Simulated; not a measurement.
Runs of the program on MoI. The structure is tetragonal, space group P4/mmm (No. 123). Conventional cell: a = 3.623 Å, b = 3.623 Å, c = 5.042 Å, α = 90.00°, β = 90.00°, γ = 90.00°. Around Mo (site symmetry 4/mmm) lie 4 I at 2.56 Å. I (site symmetry 4/mmm) is surrounded by 4 Mo at 2.56 Å. The cell was built by a generator and needn't be a form met in nature.

```tsv
level	gap on the mesh (eV)	pressure (GPa)	relaxed volume (Å³/atom)
LDA	none	0.0	(a)
PBEsol	none	0.0	22.72
RPBE	none	0.0	24.58
revPBE	none	0.0	24.39
```

Alike in all rows: task relaxation of cell and atoms; potentials or basis built-in PAW; no spin polarisation; cell relaxed; k mesh 7 × 7 × 5; cutoff (eV) 420; smearing fermi-dirac 0.05 eV.

Estimate the missing entries.

(a) 22.24.

Caveats: the volume moved by over 15 %; the plane-wave basis is chosen anew once the cell has moved, so the energies of steps on either side of that aren't comparable; an odd number of electrons without spin polarisation forces a metal; a magnetic or distorted state may lie lower; the PAW data sets come from PBE, with cores solved anew for the run's functional, which leaves a small shift of forces and pressure; this functional lacks dispersion, which binds the layers, so the pressure and a relaxed spacing across them are unreliable (some runs).

A k mesh can miss the band edges, and the runs leave out spin-orbit coupling on I, Mo.

A gap of «none» marks a metal or a gap under the smearing width.

Runs at the PBE level aren't shown here.

Wall time of the runs with 2 atoms in the input: RPBE cell relaxation, 16 s; PBEsol cell relaxation, 17 s; LDA cell relaxation, 17 s; revPBE cell relaxation, 18 s. They ran on 2 threads of Arm Neoverse V2. Launch command: `dft run input.yaml --threads 2 --pin off --max-ram 5632MiB --backend cpu --events-out ev --progress --plain --runs-dir out`. This isn't a like-for-like benchmark. The hosts were shared, so the times are rough. The program was a development build.
